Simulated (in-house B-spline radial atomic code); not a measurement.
# Cm³⁺: excited configurations

Wanted: excitation energies of Cm³⁺ as differences of total energies (ΔSCF).

Method: scalar-relativistic (spin-free one-electron X2C) M06-2X, spin-polarised, spherical density, exact exchange averaged over the configuration, Fermi nucleus, basis-set limit. Code: in-house B-spline radial atomic code version 1.

## 1. What is computed

| Property | Result |
| --- | --- |
| element | curium (Z = 96) |
| charge | +3 |
| electrons | 93 |
| configuration | [Rn] 5f7 |
| Hamiltonian | scalar-relativistic (X2C) |
| nucleus | Fermi, rms radius 5.815 fm |

The outer shells:

[Rn] 5f7
```
[Rn] core
5f [↑ ][↑ ][↑ ][↑ ][↑ ][↑ ][↑ ]
```

Where spins are not typed, each open shell is filled with up spins first.

Input settings:

```ini
Z = 96
electrons = 93.0
configuration = [Rn] 5f7
hamiltonian = x2c
method = m062x
spin_polarised = True
nucleus = fermi
rms_radius = 5.815319278795736
mass_number = 247
atomic_mass = 247.070352678
speed_of_light = 137.035999084
exact_exchange = averaged over the configuration
```

This reference run was done before. Its total energy is -31238.076963 hartree, and its levels are (the highest eight at most):

```csv
orbital,occupation,energy (eV),<r> (bohr)
5p down,3,-285.28,0.6891
5d up,5,-155.93,0.8107
5d down,5,-149.44,0.8068
6s up,1,-88.635,1.343
6s down,1,-84.775,1.353
6p up,3,-55.635,1.617
6p down,3,-52.235,1.657
5f up,7,-36.489,1.183
```

## 2. Configuration [Rn] 5f6 6f1

Changes to the settings of step 1:

```diff
@@ -2,3 +2,3 @@
 electrons = 93.0
-configuration = [Rn] 5f7
+configuration = [Rn] 5f6 6f1
 hamiltonian = x2c
```

The run is started by

```
$ python run_scf.py task.json out
```

One command runs all members of the session, one after another, from task.json.

Main fields of the result record, rounded:

```text
status: converged
warnings: ["restarted with heavier damping"]
iterations: 44
energy [hartree]: {"total": -31237.1869353, "kinetic": 39194.4027032, "nuclear": -81402.3099533, "coulomb": 11499.1507298, "exact_exchange": -278.824529727, "xc": -249.605885196}
orbitals [hartree, bohr; first row names the columns]:
  - ["name", "occ", "eps", "<r>"]
  - ["1s up", 1.0, -4727.1044, 0.011834]
  - ["1s down", 1.0, -4727.1043, 0.011834]
  - ["2s up", 1.0, -902.05052, 0.05265]
  - ["2s down", 1.0, -902.049, 0.05265]
  - ["2p up", 3.0, -745.82165, 0.049729]
  - ["2p down", 3.0, -745.82018, 0.049729]
  - ["3s up", 1.0, -233.37048, 0.13805]
  - ["3s down", 1.0, -233.34155, 0.13804]
  - ["3p up", 3.0, -190.12205, 0.14258]
  - ["3p down", 3.0, -190.08742, 0.14258]
  - ["3d up", 5.0, -151.79737, 0.13111]
  - ["3d down", 5.0, -151.75672, 0.13109]
  - ["4s up", 1.0, -62.71112, 0.29911]
  - ["4s down", 1.0, -62.685428, 0.29912]
  - ["4p up", 3.0, -48.444076, 0.32228]
  - ["4p down", 3.0, -48.418692, 0.32227]
  - ["4d up", 5.0, -33.96863, 0.3351]
  - ["4d down", 5.0, -33.941034, 0.33501]
  - ["5s up", 1.0, -15.669622, 0.61355]
  - ["5s down", 1.0, -15.580666, 0.61279]
  - ["5p up", 3.0, -11.026754, 0.68981]
  - ["5p down", 3.0, -10.899681, 0.68848]
  - ["4f up", 7.0, -19.320543, 0.32749]
  - ["4f down", 7.0, -19.265691, 0.32752]
  - ["5d up", 5.0, -6.1129826, 0.8076]
  - ["5d down", 5.0, -5.8982093, 0.80437]
  - ["6s up", 1.0, -3.5860246, 1.3223]
  - ["6s down", 1.0, -3.4572982, 1.3323]
  - ["6p up", 3.0, -2.3228218, 1.5676]
  - ["6p down", 3.0, -2.2140123, 1.6089]
  - ["5f up", 6.0, -1.6929997, 1.1339]
  - ["6f up", 1.0, -0.51212681, 4.87]
sum_r [bohr^k]: {"-1": 897.6265, "1": 50.61569, "2": 71.26994}
energy_minus_base [hartree]: 0.890027929
```

Wall time 4.6 s (1 thread, shared host).

energy_minus_base is the energy less that of the reference run. Meta-GGA runs start from a PBE run whose iterations are not counted.

## 3. Run with [Xe] 4f13 5d10 5f7 6s2 6p6 7p1

Changes to the settings of step 2:

```diff
@@ -2,3 +2,3 @@
 electrons = 93.0
-configuration = [Rn] 5f6 6f1
+configuration = [Xe] 4f13 5d10 5f7 6s2 6p6 7p1
 hamiltonian = x2c
```

From the record:

```text
status: converged
warnings: ["restarted with heavier damping", "states collapsed into the nucleus by a negative tau potential were left out of the aufbau"]
iterations: 85
energy [hartree]: {"total": -31220.0460295, "kinetic": 39180.2446344, "nuclear": -81317.2980279, "coulomb": 11443.4386091, "exact_exchange": -277.472959183, "xc": -248.95828581}
orbitals [hartree, bohr; first row names the columns]:
  - ["name", "occ", "eps", "<r>"]
  - ["1s up", 1.0, -4728.0125, 0.011834]
  - ["1s down", 1.0, -4728.0119, 0.011834]
  - ["2s up", 1.0, -903.02798, 0.052652]
  - ["2s down", 1.0, -903.02254, 0.052651]
  - ["2p up", 3.0, -746.79495, 0.049732]
  - ["2p down", 3.0, -746.7894, 0.049731]
  - ["3s up", 1.0, -234.45023, 0.13805]
  - ["3s down", 1.0, -234.36455, 0.13803]
  - ["3p up", 3.0, -191.2012, 0.14258]
  - ["3p down", 3.0, -191.09725, 0.14255]
  - ["3d up", 5.0, -152.87531, 0.13111]
  - ["3d down", 5.0, -152.75416, 0.13105]
  - ["4s up", 1.0, -63.570778, 0.29839]
  - ["4s down", 1.0, -63.44701, 0.29843]
  - ["4p up", 3.0, -49.24795, 0.32117]
  - ["4p down", 3.0, -49.121493, 0.32123]
  - ["4d up", 5.0, -34.742394, 0.33333]
  - ["4d down", 5.0, -34.592508, 0.33338]
  - ["5s up", 1.0, -15.944697, 0.60855]
  - ["5s down", 1.0, -15.80274, 0.60798]
  - ["5p up", 3.0, -11.234796, 0.68281]
  - ["5p down", 3.0, -11.052642, 0.68193]
  - ["4f up", 7.0, -20.141775, 0.32415]
  - ["4f down", 6.0, -19.996769, 0.32454]
  - ["5d up", 5.0, -6.2586701, 0.7956]
  - ["5d down", 5.0, -5.981717, 0.79341]
  - ["5f up", 7.0, -1.7215644, 1.0996]
  - ["6s up", 1.0, -3.5655636, 1.3105]
  - ["6s down", 1.0, -3.4167277, 1.3237]
  - ["6p up", 3.0, -2.2881434, 1.5622]
  - ["6p down", 3.0, -2.1640817, 1.6042]
  - ["7p up", 1.0, -0.7871819, 3.6216]
sum_r [bohr^k]: {"-1": 896.7453, "1": 49.6516, "2": 60.46458}
energy_minus_base [hartree]: 18.0309338
```

Run time: 6.4 s. Hardware: 1 thread, shared host.

## 4. [Xe] 4f14 5d10 5f7 6s2 6p5 6f1

Changes to the settings of step 3:

```diff
@@ -2,3 +2,3 @@
 electrons = 93.0
-configuration = [Xe] 4f13 5d10 5f7 6s2 6p6 7p1
+configuration = [Xe] 4f14 5d10 5f7 6s2 6p5 6f1
 hamiltonian = x2c
```

From the record:

```text
status: converged
warnings: ["restarted with heavier damping"]
iterations: 27
energy [hartree]: {"total": -31236.5971238, "kinetic": 39192.9200173, "nuclear": -81410.2978151, "coulomb": 11509.5456844, "exact_exchange": -279.057937424, "xc": -249.707072934}
orbitals [hartree, bohr; first row names the columns]:
  - ["name", "occ", "eps", "<r>"]
  - ["1s up", 1.0, -4727.0166, 0.011834]
  - ["1s down", 1.0, -4727.0133, 0.011834]
  - ["2s up", 1.0, -901.93941, 0.052649]
  - ["2s down", 1.0, -901.93609, 0.052649]
  - ["2p up", 3.0, -745.71226, 0.049728]
  - ["2p down", 3.0, -745.70801, 0.049728]
  - ["3s up", 1.0, -233.24149, 0.13805]
  - ["3s down", 1.0, -233.20658, 0.13804]
  - ["3p up", 3.0, -189.99392, 0.14258]
  - ["3p down", 3.0, -189.95197, 0.14258]
  - ["3d up", 5.0, -151.67079, 0.1311]
  - ["3d down", 5.0, -151.62376, 0.13109]
  - ["4s up", 1.0, -62.58524, 0.29912]
  - ["4s down", 1.0, -62.552438, 0.29913]
  - ["4p up", 3.0, -48.318958, 0.32229]
  - ["4p down", 3.0, -48.285738, 0.32229]
  - ["4d up", 5.0, -33.84394, 0.33512]
  - ["4d down", 5.0, -33.810334, 0.33501]
  - ["5s up", 1.0, -15.555101, 0.61393]
  - ["5s down", 1.0, -15.446254, 0.61294]
  - ["5p up", 3.0, -10.921337, 0.69064]
  - ["5p down", 3.0, -10.766039, 0.68912]
  - ["4f up", 7.0, -19.197038, 0.32739]
  - ["4f down", 7.0, -19.133629, 0.32755]
  - ["5d up", 5.0, -6.0293478, 0.81044]
  - ["5d down", 5.0, -5.771629, 0.80472]
  - ["5f up", 7.0, -1.6295566, 1.1548]
  - ["6s up", 1.0, -3.541, 1.3326]
  - ["6s down", 1.0, -3.3158615, 1.3405]
  - ["6p up", 3.0, -2.3033142, 1.5811]
  - ["6p down", 2.0, -2.1361289, 1.6319]
  - ["6f up", 1.0, -0.50895094, 4.9044]
sum_r [bohr^k]: {"-1": 897.7095, "1": 50.44704, "2": 71.07684}
energy_minus_base [hartree]: 1.47983941
```

It took 4 s on 1 thread, shared host.

## 5. Configuration [Xe] 4f14 5d9 5f7 6s2 6p6 6f1

Changes to the settings of step 4:

```diff
@@ -2,3 +2,3 @@
 electrons = 93.0
-configuration = [Xe] 4f14 5d10 5f7 6s2 6p5 6f1
+configuration = [Xe] 4f14 5d9 5f7 6s2 6p6 6f1
 hamiltonian = x2c
```

From the record:

```text
status: converged
warnings: ["restarted with heavier damping"]
iterations: 50
energy [hartree]: {"total": -31233.064375, "kinetic": 39190.1562872, "nuclear": -81382.7185533, "coulomb": 11487.7064323, "exact_exchange": -278.665219289, "xc": -249.543321789}
orbitals [hartree, bohr; first row names the columns]:
  - ["name", "occ", "eps", "<r>"]
  - ["1s up", 1.0, -4727.3122, 0.011834]
  - ["1s down", 1.0, -4727.3118, 0.011834]
  - ["2s up", 1.0, -902.25343, 0.052649]
  - ["2s down", 1.0, -902.24262, 0.052649]
  - ["2p up", 3.0, -746.02598, 0.049728]
  - ["2p down", 3.0, -746.0133, 0.049727]
  - ["3s up", 1.0, -233.52868, 0.13804]
  - ["3s down", 1.0, -233.48603, 0.13804]
  - ["3p up", 3.0, -190.28098, 0.14258]
  - ["3p down", 3.0, -190.2314, 0.14257]
  - ["3d up", 5.0, -151.96368, 0.1311]
  - ["3d down", 5.0, -151.9037, 0.13108]
  - ["4s up", 1.0, -62.862357, 0.2991]
  - ["4s down", 1.0, -62.815292, 0.29909]
  - ["4p up", 3.0, -48.59443, 0.32225]
  - ["4p down", 3.0, -48.546483, 0.32222]
  - ["4d up", 5.0, -34.119148, 0.33506]
  - ["4d down", 5.0, -34.06311, 0.33514]
  - ["5s up", 1.0, -15.803616, 0.61291]
  - ["5s down", 1.0, -15.657854, 0.61178]
  - ["5p up", 3.0, -11.155219, 0.68844]
  - ["5p down", 3.0, -10.941933, 0.6865]
  - ["4f up", 7.0, -19.471553, 0.32726]
  - ["4f down", 7.0, -19.390264, 0.32732]
  - ["5d up", 5.0, -6.2361069, 0.80415]
  - ["5d down", 4.0, -5.949485, 0.8003]
  - ["5f up", 7.0, -1.7609594, 1.1146]
  - ["6s up", 1.0, -3.6243596, 1.3159]
  - ["6s down", 1.0, -3.4432399, 1.3329]
  - ["6p up", 3.0, -2.3495813, 1.5576]
  - ["6p down", 3.0, -2.2078625, 1.6106]
  - ["6f up", 1.0, -0.51374631, 4.8455]
sum_r [bohr^k]: {"-1": 897.4232, "1": 50.7072, "2": 71.24544}
energy_minus_base [hartree]: 5.01258825
```

Run time: 5 s. Hardware: 1 thread, shared host.

## 6. Energies above the reference

| net move | configuration | 2|M_S|+1 | energy above the reference (eV) | largest <r> (bohr) |
| --- | --- | --- | --- | --- |
| 5f → 6f | [Rn] 5f6 6f1 | 8 | 24.219 | 4.87 |
| 6p → 6f | [Xe] 4f14 5d10 5f7 6s2 6p5 6f1 | 10 | 40.268 | 4.90 |
| 5d → 6f | [Xe] 4f14 5d9 5f7 6s2 6p6 6f1 | 10 | 136.40 | 4.85 |
| 4f → 7p | [Xe] 4f13 5d10 5f7 6s2 6p6 7p1 | 10 | 490.65 | 3.62 |

What this shows: The energies run from 24.219 eV (5f → 6f) to 490.65 eV (4f → 7p). 2 of them lie more than 60 % above minus the reference's highest level (36.489 eV), in the range where a state can decay by emitting an electron. Two partly filled shells share a symmetry and can mix in the average, which may lower the energy, for: 5f → 6f. The reference has 2|M_S|+1 = 8; 3 of the configurations differ from it in spin. These are spherical averages at the typed spins, not spectroscopic levels.
